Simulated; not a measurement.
# WAu (F-43m): further runs

Aim: see how the results for WAu move with the level of theory and the settings. Levels: r2SCAN50, HF. Tasks: single point, relaxation of cell and atoms.

All numbers are computed with an electronic-structure code; they aren't measurements. Logs are shortened: lines on timing, memory, paths and dates and some standing lists are left out, and cuts for length are marked.

### 1 The structure

Symmetry: F-43m, No. 216, cubic system. Conventional cell: a = 5.496 Å, b = 5.496 Å, c = 5.496 Å, α = 90.00°, β = 90.00°, γ = 90.00°. W (site symmetry -43m) is surrounded by 4 Au at 2.38 Å. Au (site symmetry -43m) is surrounded by 4 W at 2.38 Å.

The cell was built by a generator and needn't be a form met in nature.

### 2 Single point, r2SCAN50

input reads:

```
crystal:
  lattice:
    - [0.0, 2.74797926, 2.74797926]
    - [2.74797926, 0.0, 2.74797926]
    - [2.74797926, 2.74797926, 0.0]
  atoms:
    - { symbol: W, position: [0.0, 0.0, 0.0] }
    - { symbol: Au, position: [0.75, 0.75, 0.75] }
hamiltonian:
  xc: r2scan50
  pseudopotentials: { kind: paw }
kpoints:
  mp_grid: { grid: [4, 4, 4] }
scf:
  occupations: { method: fermi_dirac, width: 0.05 }
output:
  forces: true
  stress: true
  eigenvalues: true
```

Potentials or basis: built-in PAW.

The log of the run:

```text
Warning: output.stress: scf.convergence.dr2_threshold = 1e-7 eV (the SCF's general default) is looser than the 2e-10 eV advised for a printed stress (1e-10 eV for each atom of the cell: 2). What an SCF threshold leaves in a stress goes as its square root, and in the free energy as the threshold itself, and one threshold admits the most on a small cell: of the crystals measured, under no hybrid functional and no lock of the moments, on runs that ended without the residual-converged pass, on stresses that held no estimate of that error, the worst erred by over 100 MPa in a component at 1e-7 eV an atom and by under 5 at 1e-10. Set scf.convergence.dr2_threshold to 2e-10 eV or tighter. The threshold is an SCF's pass mark: one that does not reach it within its budget of iterations ends unconverged, or closes short of it on a stop that the run arms, and scf.convergence.dr2_threshold's page says what that costs each kind of run
Warning: output.stress: scf.exx.energy_threshold = 1e-6 eV is looser than the 2e-8 eV advised for a stress under a hybrid functional (1e-8 eV for each atom of the cell: 2). Every SCF of the exchange loop can meet its threshold on dr2 while the loop round them stops early: no threshold on dr2 bounds what that leaves in the stress. Set scf.exx.energy_threshold to 2e-8 eV or tighter. The threshold is the loop's pass mark: a loop that does not reach it within its budget of cycles ends unconverged, and scf.exx.energy_threshold's page has the law
GPUs: using 1 of 1 available (devices: 1).
Engine: dft, x86_64-unknown-linux-gnu
Pseudopotentials: kind: paw
Pseudopotential: W, paw, valence charge 14, recommended cutoff 500 eV (meta_gga), W.paw
Pseudopotential: Au, paw, valence charge 19, recommended cutoff 500 eV (meta_gga), Au.paw
Functional definition: r2SCAN50
  parameter a = 0.5
  parameter k0 = 0.174
  parameter k1 = 0.065
  parameter a1 = 4.9479
  exchange = (1 - a)*r2scan_x(k0 = k0, k1 = k1, a1 = a1) + a*exact_x
  correlation = r2scan_c
device memory: the entry about to start is reckoned to put 1.0 GiB on a device that reports 44.5 GiB free (of which the cap on the GPU budget leaves the run 18.0 GiB)
GPU FFT provider: cuFFT
GPU libraries: cuBLAS 13.8.2, cuFFT 12.4.0, cuSOLVER 12.3.4
Crystal: 2 atoms, lattice volume = 41.502 Å³
Basis set: ecut = 500 eV, 1067 PW (Γ), exchange–correlation on 120×120×120 points (64 copies of the dense FFT grid, shifted against one another)
Bands: 21, of which v1, the nominal top of the filled ones, is band 17 counted from 1 (16 counted from 0)
Symmetry: 24 space group operations
Space group: F-43m (ITA 216), of the structure as read, at distance tolerance 3.5e-5 Å
k-points: 8 of 64 (time reversal used)
Non-local potential: W, projectors of the file, l = 0: 3, l = 1: 2, l = 2: 2, l = 3: 1
Non-local potential: Au, projectors of the file, l = 0: 3, l = 1: 2, l = 2: 2, l = 3: 1
PAW form: soft (Blöchl's): semilocal exchange-correlation on the pseudo side does not see the compensation charge
PAW frozen core: W, regenerated for the run's functional, and the local potential with it (the file was generated under x = pbe(κ = 0.804, μ = 0.2195149727645171), c = pbe(β = 0.06672455060314922))
PAW frozen core: Au, regenerated for the run's functional, and the local potential with it (the file was generated under x = pbe(κ = 0.804, μ = 0.2195149727645171), c = pbe(β = 0.06672455060314922))
PAW one-centre angular grid: W, 590 points (default); XC on 160 Gauss nodes
PAW one-centre angular grid: Au, 590 points (default); XC on 160 Gauss nodes
Initial density: superposition of atomic densities (neutral atoms: chi_scale 0, normalization atom), corrected by the library's trained network
Initial wavefunctions: pseudopotential atomic-orbital guess
GPU buffer pool allocated for 27000 grid points (all kernels)
GPU transforms: local potential and band sums: pruned to the plane-wave sphere, on 30×30×30
Functional: x = r2scan, c = r2scan; τ floored in thin density (d = 2e-4 eV/Å³), warm-up for x = 0.5 r2scan + 0.5 exact, c = r2scan; τ floored in thin density (d = 2e-4 eV/Å³)
SCF iter   1: F=—  HF=-23556.086770 eV  |F-HF|=—  |Δ(HF+E_count)|=         —  Δρ=7.30e-3  dr2=1.08e-2  dr2_τ=6.98e-2  ethr=1.77e-3  ⟨swp⟩=8.6  Hψ=689  notcnv=0
preconditioner: auto → none  [insulator: Δε(μ)=0.474 eV  Ē_g=8.609 eV  σ=0.050 eV  W_gap=0.51  n_scr=14 (ndim 8)  ℏωp=23.8 eV  f_vac=0.000  D(μ)=7.74/eV (n_scr^D=136)]
SCF iter   2: F=—  HF=-23556.128396 eV  |F-HF|=—  |Δ(HF+E_count)|=   4.16e-2  Δρ=4.08e-3  dr2=5.51e-3  dr2_τ=5.83e-4  ethr=3.28e-5  ⟨swp⟩=4.6  Hψ=493  notcnv=0  defer=1
SCF iter   3: F=—  HF=-23556.130046 eV  |F-HF|=—  |Δ(HF+E_count)|=   1.65e-3  Δρ=3.74e-3  dr2=7.09e-3  dr2_τ=1.11e-3  ethr=1.67e-5  ⟨swp⟩=3.4  Hψ=443  notcnv=0
iter 4 solved again at ethr=1.42e-7 eV; its pass at ethr=1.67e-5 eV (dr2=4.70e-5 eV) is discarded
SCF iter   4: F=—  HF=-23556.129144 eV  |F-HF|=—  |Δ(HF+E_count)|=   9.02e-4  Δρ=5.56e-4  dr2=4.59e-5  dr2_τ=1.89e-5  ethr=1.42e-7  ⟨swp⟩=3.0  Hψ=679  notcnv=0
[... 54 lines left out ...]
SCF iter   5: F=—  HF=-23540.586805 eV  |F-HF|=—  |Δ(HF+E_count)|=   8.99e-7  Δρ=1.27e-5  dr2=1.99e-6  dr2_τ=2.39e-9  ethr=1.88e-11  ⟨swp⟩=5.0  Hψ=617  notcnv=0
SCF iter   6: F=—  HF=-23540.586817 eV  |F-HF|=—  |Δ(HF+E_count)|=   1.16e-5  Δρ=5.70e-5  dr2=1.24e-6  dr2_τ=5.63e-8  ethr=1.88e-11  ⟨swp⟩=5.2  Hψ=678  notcnv=0
SCF iter   7: F=—  HF=-23540.586817 eV  |F-HF|=—  |Δ(HF+E_count)|=   3.97e-7  Δρ=4.36e-6  dr2=2.68e-7  dr2_τ=2.76e-10  ethr=1.88e-11  ⟨swp⟩=4.4  Hψ=561  notcnv=0
SCF iter   8: F=—  HF=-23540.586817 eV  |F-HF|=—  |Δ(HF+E_count)|=   2.25e-9  Δρ=4.55e-7  dr2=2.58e-7  dr2_τ=1.48e-11  ethr=1.80e-11  ⟨swp⟩=3.0  Hψ=329  notcnv=0
Mixer restart at iter 8: flushing history
SCF iter   9: F=—  HF=-23540.586817 eV  |F-HF|=—  |Δ(HF+E_count)|=   7.33e-7  Δρ=2.97e-5  dr2=2.69e-7  dr2_τ=1.75e-8  ethr=1.78e-12 (applied; sched 1.00e-12)  ⟨swp⟩=5.4  Hψ=597  notcnv=0
SCF iter  10: F=—  HF=-23540.586818 eV  |F-HF|=—  |Δ(HF+E_count)|=   1.87e-7  Δρ=1.48e-5  dr2=1.16e-7  dr2_τ=7.95e-9  ethr=1.71e-12 (applied; sched 1.00e-12)  ⟨swp⟩=5.0  Hψ=580  notcnv=0
SCF iter  11: F=—  HF=-23540.586818 eV  |F-HF|=—  |Δ(HF+E_count)|=   1.20e-7  Δρ=1.16e-5  dr2=9.66e-8  dr2_τ=8.55e-9  ethr=1.62e-12 (applied; sched 1.00e-12)  ⟨swp⟩=4.4  Hψ=559  notcnv=0
SCF iter  12: F=—  HF=-23540.586818 eV  |F-HF|=—  |Δ(HF+E_count)|=   5.83e-8  Δρ=7.19e-6  dr2=2.84e-8  dr2_τ=3.03e-9  ethr=1.62e-12 (applied; sched 1.00e-12)  ⟨swp⟩=4.4  Hψ=555  notcnv=0
SCF iter  13: F=-23540.586818 eV  HF=-23540.586818 eV  |F-HF|=1.45e-9  |Δ(HF+E_count)|=   1.54e-8  Δρ=1.91e-6  dr2=4.27e-9  dr2_τ=1.74e-10  ethr=1.46e-12 (applied; sched 1.00e-12)  ⟨swp⟩=4.2  Hψ=504  notcnv=0
SCF 4 converged in 13 iterations: F = -23540.586818 eV  dr2 = 4.27e-9
  Residual-converged pass: ⟨swp⟩=1.8  Hψ=181  notcnv=0  max |occ|·‖R‖ = 2.4e-6 eV (tolerance 2.4e-6 eV)  dr2=4.27e-9  dr2_τ=1.74e-10  dr2_onsite=4.96e-11  max |Δocc| = 2.4e-25
hybrid outer 3: dexx = +1.299e-4 eV, tail = 2.40e-4 eV, Δε = 1.57e-2 eV (about 8.38e-4 eV left of the loop's levels)
GPU FFT provider: cuFFT
GPU libraries: cuBLAS 13.8.2, cuFFT 12.4.0, cuSOLVER 12.3.4
GPU buffer pool allocated for 27000 grid points (all kernels)
GPU transforms: local potential and band sums: pruned to the plane-wave sphere, on 30×30×30
Exchange kernel: α = 0.5000, full range, Wigner–Seitz truncation, v(0) = 6648.8370 eV·Å³, q-mesh 4×4×4, nearest image of the exchange supercell L = 15.54 Å, pair-density grid 18×18×18, without the augmentation charges, whose exchange is taken in its separable form by FFT convolution over the k-point mesh (sized by the pseudopotential files, 24×24×24 at the most), smooth part of the exact exchange by density-matrix convolution in up to 1.41 GiB of GPU memory as planned if the GPU has room (build and FFT work areas not counted)
Frozen-core exchange: fock
SCF iter   1: F=—  HF=-23540.586815 eV  |F-HF|=—  |Δ(HF+E_count)|=         —  Δρ=5.39e-6  dr2=2.02e-8  dr2_τ=2.85e-9  ethr=4.09e-9  ⟨swp⟩=3.8  Hψ=383  notcnv=0
preconditioner: auto → none  [insulator: Δε(μ)=0.932 eV  Ē_g=12.237 eV  σ=0.050 eV  W_gap=0.83  n_scr=14 (ndim 8)  ℏωp=23.8 eV  f_vac=0.000  D(μ)=2.08/eV (n_scr^D=14)]
SCF iter   2: F=-23540.586815 eV  HF=-23540.586815 eV  |F-HF|=1.23e-9  |Δ(HF+E_count)|=   1.46e-8  Δρ=2.69e-6  dr2=3.52e-9  dr2_τ=9.71e-10  ethr=4.88e-11  ⟨swp⟩=3.6  Hψ=409  notcnv=0
SCF 5 converged in 2 iterations: F = -23540.586815 eV  dr2 = 3.52e-9
  Residual-converged pass: ⟨swp⟩=2.9  Hψ=311  notcnv=0  max |occ|·‖R‖ = 2.4e-6 eV (tolerance 2.4e-6 eV)  dr2=3.52e-9  dr2_τ=9.80e-10  dr2_onsite=3.76e-10  max |Δocc| = 6.1e-24
hybrid outer 4: dexx = +2.471e-8 eV, tail = 1.36e-8 eV, Δε = 3.26e-4 eV (about 1.44e-4 eV left of the loop's levels), ΔF = 3.70e-17 eV/Å (tail 1.84e-17)
hybrid SCF converged: 4 outer / 27 inner (+9 warm-up), last move |dexx| = 2.47e-8 eV, tail = 1.36e-8 eV
Stability not checked: this state was not tested for a lower state beside it, because the functional holds exact exchange (a hybrid, or Hartree-Fock), whose exchange loop this test does not read (fock_operator; see scf.lower_state_search)
Free energy (F): -23540.586815 eV
Frozen-core exchange: fock
Harris-Foulkes:  -23540.586815 eV  (|F-HF|=1.23e-9)
Internal energy: -23540.569919 eV  (E = F + TS)
E sigma→0 (E₀):  -23540.578367 eV
Entropy (-TS):   -0.016896 eV (-8.448 meV/atom)
Fermi energy:    16.186301 eV
--- Per-component energies (eV) ---
  E_band       = -671.849785
  E_kinetic    = 1058.171312
  E_local      = -3361.987910  (includes V_loc(G=0)·N_el)
  E_nonlocal   = 75.406133
  E_hartree    = 1373.637877
  E_xc         = -257.408546
  E_vxc        = -302.132854  (∫ρ·V_xc dr)
  E_exx        = -248.577828  (= α·E_x^exact, valence–valence)
  E_paw        = -18265.542464  (= ΣΔE_a)
  E_vpaw       = -406.144331  (= ΣTr[D̂ρ^β])
  E_aug_tail   = 0.000622  (compensation charges beyond the density's cutoff)
  E_vtau       = 14.717126  (kinetic-family band-sum trace: ∫τ·v_τ [+ j·A + Jᵃ·Aᵃ] dr)
  E_ewald      = -3904.385016
  E_core_change = -9.884101  (= ΣΔE_core)
  E_smearing   = -0.016896  (= −TS)
  E_closure    = 0.000000  (closes the sum)
  Σ components = -23540.586815   (vs F -23540.586815, Δ=0.00e0)
--- Forces (eV/Å), atoms counted from 1 ---
  atom   1  W      0.00000000     0.00000000     0.00000000
  atom   2  Au     0.00000000    -0.00000000     0.00000000
  max |Σ_I F_I| component: 4.35e-16 eV/Å
--- Stress (GPa, compression-positive) ---
       22.860325      -0.000000      -0.000000
        0.000000      22.860325       0.000000
       -0.000000       0.000000      22.860325
  P = ⅓ Tr σ = 22.8603 GPa (228.603 kbar)
--- Band table (eV; the first three rows and the last of 8) ---
  k-point 0: bands = ["-102.7967", "-67.5292", "-51.3014", "-51.3014", "-51.3014", "-28.7711", "-28.7711", "-28.7711", "4.5458", "6.1754", "6.1754", "6.6136", "6.6136", "6.6136", "13.8505", "13.8505", "13.8505", "19.9389", "19.9389", "27.7549", "30.3141"]
  k-point 1: bands = ["-102.7970", "-67.5301", "-51.3032", "-51.3032", "-51.2974", "-28.8089", "-28.7688", "-28.7688", "5.6805", "6.0374", "6.0374", "6.6797", "6.8639", "6.8639", "12.7983", "14.3329", "14.3329", "19.5841", "19.5841", "25.2339", "27.7202"]
  k-point 2: bands = ["-102.7969", "-67.5318", "-51.3056", "-51.3056", "-51.2927", "-28.8538", "-28.7698", "-28.7698", "5.9444", "6.4468", "6.4468", "6.4943", "6.4943", "8.0815", "12.4908", "14.8552", "14.8552", "19.5051", "19.5051", "20.5719", "27.1536"]
  k-point 7: bands = ["-102.7970", "-67.5315", "-51.3106", "-51.3105", "-51.2829", "-28.8522", "-28.7973", "-28.7713", "5.6008", "5.6291", "6.4234", "7.0132", "7.1586", "9.6085", "12.7418", "13.9192", "18.5498", "19.9275", "19.9585", "20.3331", "21.1698"]
```

It took 13 s on 1 × NVIDIA H100 80GB HBM3 with 2 threads of AMD EPYC 7R13 (Zen 3), shared host; peak memory 1.5 GiB.

What came out:

```yaml
Free_energy: -23540.5868 eV
Pressure: 22.9 GPa
Band_gap_on_the_k_mesh: none (metal or under the smearing width)
```

Caveat: the k mesh is coarse (spacing up to 0.50 Å⁻¹), so the values aren't converged, least of all with exact exchange; so large a pressure means that the cell lies far from this level's equilibrium, or that cutoff or potentials fall short; the PAW data sets come from PBE, with cores solved anew for the run's functional, which leaves a small shift of forces and pressure; the thresholds are loose for stress. The run has no spin-orbit coupling, so splittings on Au, W are missing.

### 3 Single point, HF

input: that of step 2 with these lines changed.

```diff
@@ -9,3 +9,3 @@
 hamiltonian:
-  xc: r2scan50
+  xc: hf
   pseudopotentials: { kind: paw }
```

Potentials or basis: built-in PAW.

The log of the run:

```text
Warning: output.stress: scf.convergence.dr2_threshold = 1e-7 eV (the SCF's general default) is looser than the 2e-10 eV advised for a printed stress (1e-10 eV for each atom of the cell: 2). What an SCF threshold leaves in a stress goes as its square root, and in the free energy as the threshold itself, and one threshold admits the most on a small cell: of the crystals measured, under no hybrid functional and no lock of the moments, on runs that ended without the residual-converged pass, on stresses that held no estimate of that error, the worst erred by over 100 MPa in a component at 1e-7 eV an atom and by under 5 at 1e-10. Set scf.convergence.dr2_threshold to 2e-10 eV or tighter. The threshold is an SCF's pass mark: one that does not reach it within its budget of iterations ends unconverged, or closes short of it on a stop that the run arms, and scf.convergence.dr2_threshold's page says what that costs each kind of run
Warning: output.stress: scf.exx.energy_threshold = 1e-6 eV is looser than the 2e-8 eV advised for a stress under a hybrid functional (1e-8 eV for each atom of the cell: 2). Every SCF of the exchange loop can meet its threshold on dr2 while the loop round them stops early: no threshold on dr2 bounds what that leaves in the stress. Set scf.exx.energy_threshold to 2e-8 eV or tighter. The threshold is the loop's pass mark: a loop that does not reach it within its budget of cycles ends unconverged, and scf.exx.energy_threshold's page has the law
[... 244 lines left out ...]
  k-point 0: bands = ["-110.5092", "-74.0797", "-56.7578", "-56.7578", "-56.7578", "-32.8689", "-32.8689", "-32.8689", "3.2474", "4.6914", "4.6914", "5.1023", "5.1023", "5.1023", "13.3840", "13.3840", "13.3840", "23.8100", "23.8100", "31.2997", "33.8330"]
  k-point 1: bands = ["-110.5084", "-74.0799", "-56.7606", "-56.7606", "-56.7536", "-32.9343", "-32.8717", "-32.8717", "4.4322", "4.5039", "4.5039", "5.3498", "5.3942", "5.3942", "12.4197", "14.2207", "14.2207", "23.1605", "23.1605", "28.6779", "31.0961"]
  k-point 2: bands = ["-110.5075", "-74.0817", "-56.7639", "-56.7639", "-56.7475", "-33.0092", "-32.8761", "-32.8761", "4.4763", "4.9458", "4.9458", "4.9858", "4.9858", "7.1938", "12.5543", "15.2366", "15.2366", "22.7050", "22.7050", "23.4221", "30.4485"]
  k-point 7: bands = ["-110.5078", "-74.0804", "-56.7716", "-56.7706", "-56.7354", "-33.0025", "-32.9238", "-32.8879", "3.9720", "4.0139", "5.0264", "5.5462", "5.7296", "8.8698", "12.9204", "15.0355", "20.8844", "22.0293", "22.8465", "23.5894", "24.1120"]
```

It took 16 s on 1 × NVIDIA H100 80GB HBM3 with 2 threads of AMD EPYC 7R13 (Zen 3), shared host; peak memory 1.4 GiB.

Results:

* Free energy: -23266.6522 eV
* Pressure: 36.3 GPa
* Band gap on the k mesh: none (metal or under the smearing width)

Caveat: the k mesh is coarse (spacing up to 0.50 Å⁻¹), so the values aren't converged, least of all with exact exchange; so large a pressure means that the cell lies far from this level's equilibrium, or that cutoff or potentials fall short; the pressure holds a Pulay correction of +0.4 GPa for the finite cutoff; the PAW data sets come from PBE, with cores solved anew for the run's functional, which leaves a small shift of forces and pressure; the thresholds are loose for stress. The run has no spin-orbit coupling, so splittings on Au, W are missing.

### 4 Relaxation of cell and atoms, HF

input: that of step 3 with these lines changed.

```diff
@@ -19 +19,5 @@
   eigenvalues: true
+relax:
+  f_tol: 0.01
+  max_steps: 40
+  cell: { stress_tol: 0.05 }
```

Wall time 77 s (1 × NVIDIA H100 80GB HBM3 with 2 threads of AMD EPYC 7R13 (Zen 3), shared host); peak memory 1.6 GiB.

The run converged. Its results:

```yaml
Free_energy: -23267.6063 eV
Relaxed_volume: 25.99 Å³/atom
Relaxed_cell: a = 4.189 Å, b = 4.189 Å, c = 4.189 Å, α = 60.00°, β = 60.00°, γ = 60.00°
Space_group_after_relaxing_to_0.05_Å: F-43m (No. 216)
Energy_gained_by_relaxing: 477.1 meV/atom
Ionic_steps: 6
Pressure_after_relaxing: 0.0 GPa
Band_gap_on_the_k_mesh: none (metal or under the smearing width)
```

The path:
```
step  energy change (eV)  largest force (eV/Å)  volume (Å³)
   1              0.0000                0.0000        41.50
   2             -0.8217                0.0000        47.87
   3             -0.9116                0.0000        50.50
   4             -0.9211                0.0000        51.74
   5             -0.9209                0.0000        51.97
   6             -0.9542                0.0000        51.97
```

Final structure:
```
W Au
1.0
     0.00000    2.96196    2.96196
     2.96196    0.00000    2.96196
     2.96196    2.96196    0.00000
W Au
1 1
Direct
  0.00000 0.00000 0.00000
  0.75000 0.75000 0.75000
```

Levels at points of the mesh, in eV from the Fermi level:
```tsv
k point	band 15	band 16	band 17	band 18	band 19	band 20
(0.00, 0.00, 0.00)	-4.16	-4.16	-4.16	6.49	6.49	12.57
(0.00, 0.00, -0.50)	-3.95	-2.39	-2.39	4.46	5.38	5.38
(0.00, -0.50, -0.50)	-4.88	2.18	2.18	3.42	5.34	6.20
```

Caveat: the k mesh is coarse (spacing up to 0.50 Å⁻¹), so the values aren't converged, least of all with exact exchange; the volume moved by over 15 %; the plane-wave basis is chosen anew once the cell has moved, so the energies of steps on either side of that aren't comparable; the pressure holds a Pulay correction of +0.3 GPa for the finite cutoff; the PAW data sets come from PBE, with cores solved anew for the run's functional, which leaves a small shift of forces and pressure. The run has no spin-orbit coupling, so splittings on Au, W are missing.

### 5 Overview

| task | level | cell | cutoff (eV) | gap on the mesh (eV) | pressure (GPa) |
| --- | --- | --- | --- | --- | --- |
| single point | r2SCAN50 | as given | 500 | none | 22.9 |
| single point | HF | as given | 420 | none | 36.3 |
| relaxation of cell and atoms | HF | relaxed | 420 | none | 0.0 |

Alike in all rows: potentials or basis built-in PAW; no spin polarisation; k mesh 4 × 4 × 4; smearing fermi-dirac 0.05 eV; the mesh is coarse, so values aren't converged.

Caveats: all runs use coarse meshes; the PAW data sets come from PBE, with cores solved anew for the run's functional, which leaves a small shift of forces and pressure; so large a pressure means that the cell lies far from this level's equilibrium, or that cutoff or potentials fall short (some runs); the thresholds are loose for stress (some runs); the volume moved by over 15 % (some runs); the plane-wave basis is chosen anew once the cell has moved, so the energies of steps on either side of that aren't comparable (some runs).

Absolute energies hang on the potentials; compare differences alone.
